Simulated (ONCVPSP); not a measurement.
**Pseudopotential generation for Mg: ONCV, PBEsol**

Task: generate the file, and judge it by its errors in other configurations, its logarithmic derivatives, its ghosts and its cutoff.

Program: ONCVPSP 4.0.1. Reference atom: PBEsol, scalar-relativistic, spherical and spin-unpolarised. All values are calculated.

## 1. Starting point

The settings as typed:

- element: magnesium (Mg, Z = 12)
- type: optimised norm-conserving Vanderbilt (ONCV)
- frozen core: [He]
- valence charge: 10
- reference configuration: 2s2 2p6 3s1 (charge +1)
- partial waves: 2s+3s: rc 1.45 bohr, ncon 5, nbas 9, qcut 7.9 1/bohr, 2 projectors; 2p: rc 0.95 bohr, ncon 4, nbas 8, qcut 13.8 1/bohr, 2 projectors, debl 1.4 Ha; d scattering state at 0.04 Ha: rc 1.30 bohr, ncon 3, nbas 7, qcut 6.7 1/bohr, 1 projector
- local potential: polynomial inside 0.70 bohr (lpopt 5, dvloc0 0 Ha)
- core correction: polynomial model core, fcfact 0.3

An earlier all-electron run gives the scale for the radii.

All-electron outer shells of the reference configuration (PBEsol, scalar-relativistic, ld1.x):

```tsv
shell	level (eV)	outermost node (bohr)	outermost maximum (bohr)
1s	-1265.84	–	0.09
2s	-88.66	0.18	0.55
2p	-55.60	–	0.48
3s	-11.31	0.90	2.38
3p	-7.01	0.94	2.94
```

## 2. Generation

Input file Mg.dat:

```
# ATOM AND REFERENCE CONFIGURATION
# atsym  z   nc   nv     iexc    psfile
  Mg 12.00    1    3  -116133      upf
#
#   n    l    f
    1    0    2.00
    2    0    2.00
    2    1    6.00
    3    0    1.00
#
# PSEUDOPOTENTIAL AND OPTIMIZATION
# lmax
    2
#
#   l,   rc,      ep,       ncon, nbas, qcut
    0    1.45    0.00    5    9    7.90
    1    0.95    0.00    4    8   13.80
    2    1.30    0.04    3    7    6.70
#
# LOCAL POTENTIAL
# lloc, lpopt,  rc(5),   dvloc0
    4    5    0.70    0.00
#
# VANDERBILT-KLEINMAN-BYLANDER PROJECTORs
# l, nproj, debl
    0    2    2.80
    1    2    1.40
    2    1    0.60
#
# MODEL CORE CHARGE
# icmod, fcfact, rcfact
    1    0.30    0.00
#
# LOG DERIVATIVE ANALYSIS
# epsh1, epsh2, depsh
   -5.00    5.00    0.04
#
# OUTPUT GRID
# rlmax, drl
    6.00    0.01
#
# TEST CONFIGURATIONS
# ncnf
    4
# nvcnf
#   n    l    f
    3
    2    0    2.00
    2    1    6.00
    3    0    2.00
#
    3
    2    0    2.00
    2    1    6.00
    3    0    0.00
#
    3
    2    0    2.00
    2    1    6.00
    3    0    1.50
#
    3
    2    0    1.00
    2    1    6.00
    3    0    2.00
#
```

The run is started by

```
$ oncvpsp.x < Mg.dat > Mg.out
```

What the program wrote to Mg.out (without the consistency checks and plot data):

```text
ONCVPSP  (Optimized Norm-Conservinng Vanderbilt PSeudopotential)
scalar-relativistic version 4.0.1

#   n    l    f        energy (Ha)
    1    0    2.00    -4.6518883E+01
    2    0    2.00    -3.2580578E+00
    2    1    6.00    -2.0433671E+00
    3    0    1.00    -4.1564434E-01

Reference configufation results
  iterations    26
  all-electron total energy (Ha)   -1.99549283D+02

Begin loop to  construct optimized pseudo wave functions
and semi-local pseudopoentials for all angular momenta

Calculating optimized projector #   1

 for l=   0

    Fraction of norm inside rc  0.976353
    Optimizing pswf for qcut=   7.90 a_B^-1,  ecut=  31.22 Ha
    Residual kinetic energy error=  2.52D-06 Ha

    Energy error per electron        Cutoff
         Ha          eV             Ha
         0.01000     0.27211       15.84
         0.00100     0.02721       21.22
         0.00010     0.00272       25.38
         0.00001     0.00027       29.12

Calculating optimized projector #   2

 for l=   0

    Fraction of norm inside rc  0.068445
    Optimizing pswf for qcut=   7.90 a_B^-1,  ecut=  31.22 Ha
    Residual kinetic energy error=  9.75D-07 Ha

    Energy error per electron        Cutoff
         Ha          eV             Ha
         0.01000     0.27211       10.23
         0.00100     0.02721       15.75
         0.00010     0.00272       20.58
         0.00001     0.00027       24.79

WARNING wellstate: negative energy specified for n= 3 l=  1
WARNING scattering state with energy  0.25000000
WARNING will be used for the first projector

   Wellstate for l =  1  n =  3
     eigenvalue =   0.2500
     asymptotic potential =   0.7500
     half-point radius =  2.0747

Calculating optimized projector #   1

 for l=   1

    Fraction of norm inside rc  0.801452
    Optimizing pswf for qcut=  13.80 a_B^-1,  ecut=  95.19 Ha
    Residual kinetic energy error=  1.75D-05 Ha

    Energy error per electron        Cutoff
         Ha          eV             Ha
         0.01000     0.27211       63.52
         0.00100     0.02721       76.74
         0.00010     0.00272       86.97
         0.00001     0.00027      117.63

Calculating optimized projector #   2

 for l=   1

    Fraction of norm inside rc  0.058657
    Optimizing pswf for qcut=  13.80 a_B^-1,  ecut=  95.19 Ha
    Residual kinetic energy error=  8.61D-06 Ha

    Energy error per electron        Cutoff
         Ha          eV             Ha
         0.01000     0.27211       52.98
         0.00100     0.02721       70.32
         0.00010     0.00272       83.62
         0.00001     0.00027       95.09

   Wellstate for l =  2  n =  3
     eigenvalue =   0.0400
     asymptotic potential =   0.5400
     half-point radius =  5.3246

Calculating optimized projector #   1

 for l=   2

    Fraction of norm inside rc  0.017253
    Optimizing pswf for qcut=   6.70 a_B^-1,  ecut=  22.42 Ha
    Residual kinetic energy error=  3.04D-05 Ha

    Energy error per electron        Cutoff
         Ha          eV             Ha
         0.01000     0.27211        4.17
         0.00100     0.02721       11.11
         0.00010     0.00272       18.66
         0.00001     0.00027       39.69

Construct Vanderbilt / Kleinmman-Bylander projectors

B matrix Hermiticity error, ll=   0
   1   2    1.7691E-04

  Orthonormal projector coefficients  7.0698E+00  7.6366E-01

B matrix Hermiticity error, ll=   1
   1   2    1.9539E-04

  Orthonormal projector coefficients -9.7359E+00 -2.6497E+00

Model core correction analysis
  based on d2Exc/dn_idn_j

d2excae - all-electron derivatives

   -6.845116D-02   -6.192057D-02   -3.016372D-03
   -6.194396D-02   -6.512550D-02   -3.036916D-03
   -3.246004D-03   -3.296086D-03   -6.566636D-04

d2excps - pseudofunction derivatives with no core correction

   -7.049359D-02   -6.561910D-02   -3.307069D-03
   -6.564217D-02   -6.648602D-02   -3.186807D-03
   -3.536973D-03   -3.445936D-03   -6.823132D-04

rms 2nd derivative error    1.931989E-03

Polynomial model core charge

d2excps - pseudofunction derivatives with core correction

   -6.431409D-02   -6.397311D-02   -2.863014D-03
   -6.399533D-02   -6.570877D-02   -3.067402D-03
   -3.092519D-03   -3.326520D-03   -6.505053D-04

rms 2nd derivative error    1.697239E-03

Pseudoatom total energy  -62.537400

Diagnostic tests using Vanderbilt-Kleinman-Bylander pseudopotentials
  1 or more projectors used as specified by nproj input data

   l    rcore       rmatch      e in        delta e   norm test  slope test

   0   1.4576627   1.5019205  -3.2580578   0.0000042   1.0001285   1.0001094
   0   1.4576627   1.5019205  -0.4156443   0.0000021   1.0000188   1.0000140

   1   0.9532359   0.9821782  -2.0433671  -0.0000213   1.0001127   1.0001390
   1   0.9532359   0.9821782   0.2500000   0.0000012   1.0002471   1.0002471

   2   1.3010542   1.3405571   0.0400000  -0.0001907   1.0000161   1.0000161

 Testing for bound ghosts
   n   l    E NL Schr. Eq   E Basis Diag.   E Cutoff

   1   0       -3.258054       -3.258052    165.06
   2   0       -0.415642       -0.336503    165.06

   2   1       -2.043388       -2.041489    332.98

   3   2       -0.102306        0.298623    106.83

 Testing for highly-localized positive-energy ghosts
       l    <radius>/rc     E Basis Diag.   E Cutoff

Test configuration 0

   n   l     f        eae           eps        diff
   1   0  2.0000  -46.51888254
   2   0  2.0000   -3.25805783   -3.25805359    4.24D-06
   2   1  6.0000   -2.04336711   -2.04338842   -2.13D-05
   3   0  1.0000   -0.41564434   -0.41564227    2.07D-06

    Total energies and differences
      AE_ref= -1.99549283D+02  AE_tst= -1.99549283D+02  dif=  0.00D+00
      PS_ref= -6.25374003D+01  PS_tst= -6.25374003D+01  dif= -1.63D-13
      PSP excitation error=  1.63D-13

Test configuration 1

   n   l     f        eae           eps        diff
   1   0  2.0000  -46.18073371
   2   0  2.0000   -2.92500224   -2.92462849    3.74D-04
   2   1  6.0000   -1.71072028   -1.71058089    1.39D-04
   3   0  2.0000   -0.17196491   -0.17195734    7.56D-06

    Total energies and differences
      AE_ref= -1.99549283D+02  AE_tst= -1.99840359D+02  dif= -2.91D-01
      PS_ref= -6.25374003D+01  PS_tst= -6.28284761D+01  dif= -2.91D-01
      PSP excitation error= -6.25D-07

Test configuration 2

   n   l     f        eae           eps        diff
   1   0  2.0000  -46.93298535
   2   0  2.0000   -3.66231457   -3.66308396   -7.69D-04
   2   1  6.0000   -2.44663152   -2.44708153   -4.50D-04

    Total energies and differences
      AE_ref= -1.99549283D+02  AE_tst= -1.99004798D+02  dif=  5.44D-01
      PS_ref= -6.25374003D+01  PS_tst= -6.19928887D+01  dif=  5.45D-01
      PSP excitation error= -2.73D-05

Test configuration 3

   n   l     f        eae           eps        diff
   1   0  2.0000  -46.33920990
   2   0  2.0000   -3.08150963   -3.08127592    2.34D-04
   2   1  6.0000   -1.86706563   -1.86698479    8.08D-05
   3   0  1.5000   -0.28971252   -0.28970422    8.30D-06

    Total energies and differences
      AE_ref= -1.99549283D+02  AE_tst= -1.99725374D+02  dif= -1.76D-01
      PS_ref= -6.25374003D+01  PS_tst= -6.27134925D+01  dif= -1.76D-01
      PSP excitation error=  8.57D-07

Test configuration 4

   n   l     f        eae           eps        diff
   1   0  2.0000  -47.28024729
   2   0  1.0000   -3.79893003   -3.81630295   -1.74D-02
   2   1  6.0000   -2.59228217   -2.59939897   -7.12D-03
   3   0  2.0000   -0.52063878   -0.52140877   -7.70D-04

    Total energies and differences
      AE_ref= -1.99549283D+02  AE_tst= -1.96488925D+02  dif=  3.06D+00
      PS_ref= -6.25374003D+01  PS_tst= -5.94691390D+01  dif=  3.07D+00
      PSP excitation error= -7.90D-03
```

Wall time 3 s (1 thread of Intel Xeon Platinum 8488C, shared host).

The projector energies used in the p channel were -2.043, 0.250 Ha; the program set a typed value aside.

All-electron and pseudo partial waves u(r) = r·R(r), from the program's wave files:

```
r (bohr)   2p AE   2p PS    2s AE   2s PS
   0.072  0.1822  0.0782  -0.5582  0.2493
   0.145  0.4971  0.2931  -0.2347  0.4888
   0.217  0.7722  0.5784   0.2551  0.6999
   0.290  0.9718  0.8653   0.6830  0.8788
   0.362  1.0904  1.0837   0.9783  1.0142
   0.435  1.1444  1.2069   1.1527  1.1066
   0.507  1.1492  1.2343   1.2274  1.1543
   0.580  1.1198  1.1918   1.2316  1.1621
   0.652  1.0687  1.1128   1.1886  1.1354
   0.725  1.0034  1.0223   1.1156  1.0810
   0.798  0.9310  0.9357   1.0263  1.0069
   0.870  0.8569  0.8572   0.9313  0.9221
   0.942  0.7830  0.7829   0.8356  0.8320
   1.015  0.7104  0.7104   0.7416  0.7407
   1.088  0.6414  0.6414   0.6532  0.6532
   1.160  0.5777  0.5776   0.5730  0.5730
   1.232  0.5185  0.5184   0.5000  0.5000
   1.305  0.4634  0.4633   0.4337  0.4336
   1.378  0.4131  0.4131   0.3748  0.3747
   1.450  0.3681  0.3680   0.3235  0.3235
   1.522  0.3274  0.3274   0.2786  0.2785
   1.595  0.2903  0.2903   0.2388  0.2387
   1.668  0.2570  0.2570   0.2043  0.2043
   1.740  0.2277  0.2277   0.1748  0.1748
   1.812  0.2015  0.2015   0.1494  0.1494
   1.885  0.1779  0.1779   0.1272  0.1272
```

Densities times 4π (e/bohr³); a dash where the program caps the true core:

```csv
r (bohr),pseudo valence,true core,model core
0.072,31.92,–,338.8
0.217,64.15,82.4,78.07
0.362,69.95,3.229,3.229
0.507,46.18,0.1369,0.1369
0.652,23.64,0.006115,0.006115
0.798,11.45,0.000278,0.000278
0.942,5.707,1.348e-05,1.348e-05
1.088,2.83,6.896e-07,6.896e-07
1.232,1.445,0,0
1.378,0.7634,0,0
1.522,0.436,0,0
1.668,0.2712,0,0
1.812,0.1874,0,0
```

## 3. Transferability, from the output's test configurations

Excitation and ionisation energies from 2s2 2p6 3s1, with the error of the potential.

```tsv
valence configuration	charge	ΔE all-electron (eV)	error AE − PS (meV)
2s2 2p6 3s2	0	-7.921	0.0
2s2 2p6 3s0	+2	14.816	-0.7
2s2 2p6 3s1.5	+0.5	-4.792	0.0
2s1 2p6 3s2	+1	83.277	-215
```

## 4. Scattering by logarithmic derivatives

Taken from the files of the generation run. The phase is arctan(r·R′/R) of the radial function R, unwrapped, with energies in Ha. A pole is an energy at which the radial function vanishes at the test radius. The pseudo phase is shifted by a multiple of π to meet the all-electron one at the reference energy. Levels narrower than the energy grid can be missing from the poles. The last column is the largest difference on the grid between −0.5 and +0.5 Ha.

| channel | radius (bohr) | reference (Ha) | poles AE | poles PS | window around the reference with phases within 0.05 rad (Ha) | largest difference near zero (rad) |
| --- | --- | --- | --- | --- | --- | --- |
| s | 1.48 | -0.42 | -3.04 | -3.04 | the whole range | 0.000 |
| p | 0.96 | -2.04 | -0.43 | -0.43 | the whole range | 0.000 |
| d | 1.32 | 0.04 | none | none | the whole range | 0.000 |

Phases (rad) along the scan:

```csv
E (Ha),d AE,d PS,p AE,p PS
-4.96,1.273,1.273,0.777,0.777
-4.48,1.255,1.255,0.614,0.614
-4.00,1.234,1.235,0.362,0.362
-3.52,1.210,1.210,-0.015,-0.015
-3.04,1.179,1.180,-0.474,-0.474
-2.56,1.142,1.142,-0.870,-0.870
-2.08,1.093,1.094,-1.140,-1.140
-1.60,1.029,1.030,-1.319,-1.319
-1.12,0.941,0.941,-1.443,-1.443
-0.64,0.812,0.812,-1.536,-1.536
-0.16,0.615,0.615,-1.612,-1.612
0.32,0.307,0.307,-1.677,-1.677
0.80,-0.124,-0.122,-1.738,-1.738
1.28,-0.567,-0.563,-1.799,-1.799
1.76,-0.895,-0.889,-1.862,-1.862
2.24,-1.107,-1.101,-1.932,-1.932
2.72,-1.247,-1.240,-2.015,-2.015
3.20,-1.345,-1.336,-2.116,-2.116
3.68,-1.418,-1.407,-2.247,-2.246
4.16,-1.475,-1.463,-2.422,-2.420
4.64,-1.524,-1.510,-2.657,-2.654
```

## 5. Plane-wave cutoff and ghosts

Read off the output, the cutoffs (Ha) at which the residual kinetic energy of the hardest occupied pseudo-wave falls to 1 and 0.1 mHa per electron: 77 Ha and 87 Ha.

The program's own ghost test: no bound ghost flagged; no localised positive-energy state flagged.

Cutoff (Ha) at which the first wave of each channel reaches a given error (Ha per electron):

| error | s | p | d |
| --- | --- | --- | --- |
| 1.0e-02 | 15.8 | 63.5 | 4.2 |
| 3.2e-03 | 18.5 | 70.5 | 7.5 |
| 1.0e-03 | 21.2 | 76.7 | 11.1 |
| 3.2e-04 | 23.4 | 82.3 | 15.0 |
| 1.0e-04 | 25.4 | 87.0 | 18.7 |
| 3.2e-05 | 27.3 | 92.7 | 22.4 |
| 1.0e-05 | 29.1 | 117.6 | 39.7 |

## 6. What came out

| quantity | value |
| --- | --- |
| cutoffs for 1 and 0.1 mHa per electron, occupied waves | 77 Ha and 87 Ha |
| bound ghosts | none found |
| GHOST(+) flags | none at low energy |
| largest test error (AE − PS) | -215 meV, for 2s1 2p6 3s2 |
| largest phase difference near zero energy, channels read | 0.000 rad |
| rms error of d²Exc/dn², without and with the model core | 1.93 and 1.70 mHa |
| projector energies reset by the program | p: -2.043, 0.250 Ha |

What this shows: By total energies transferability is fair for so large an energy: the largest error is 215 meV on 83.3 eV, for 2s1 2p6 3s2. That test lies far up in energy; among those under 40 eV, nearer to bonding, the largest error is 0.7 meV. By its cutoff, 77 Ha for the looser tolerance, it is very hard. At the looser tolerance the 2p wave is the slowest; 2s needs 21 Ha. The program's ghost test flags no bound state. Near zero energy the phases of the channels with partial waves agree within 0.001 rad. All of this concerns the isolated atom, not yet a solid.
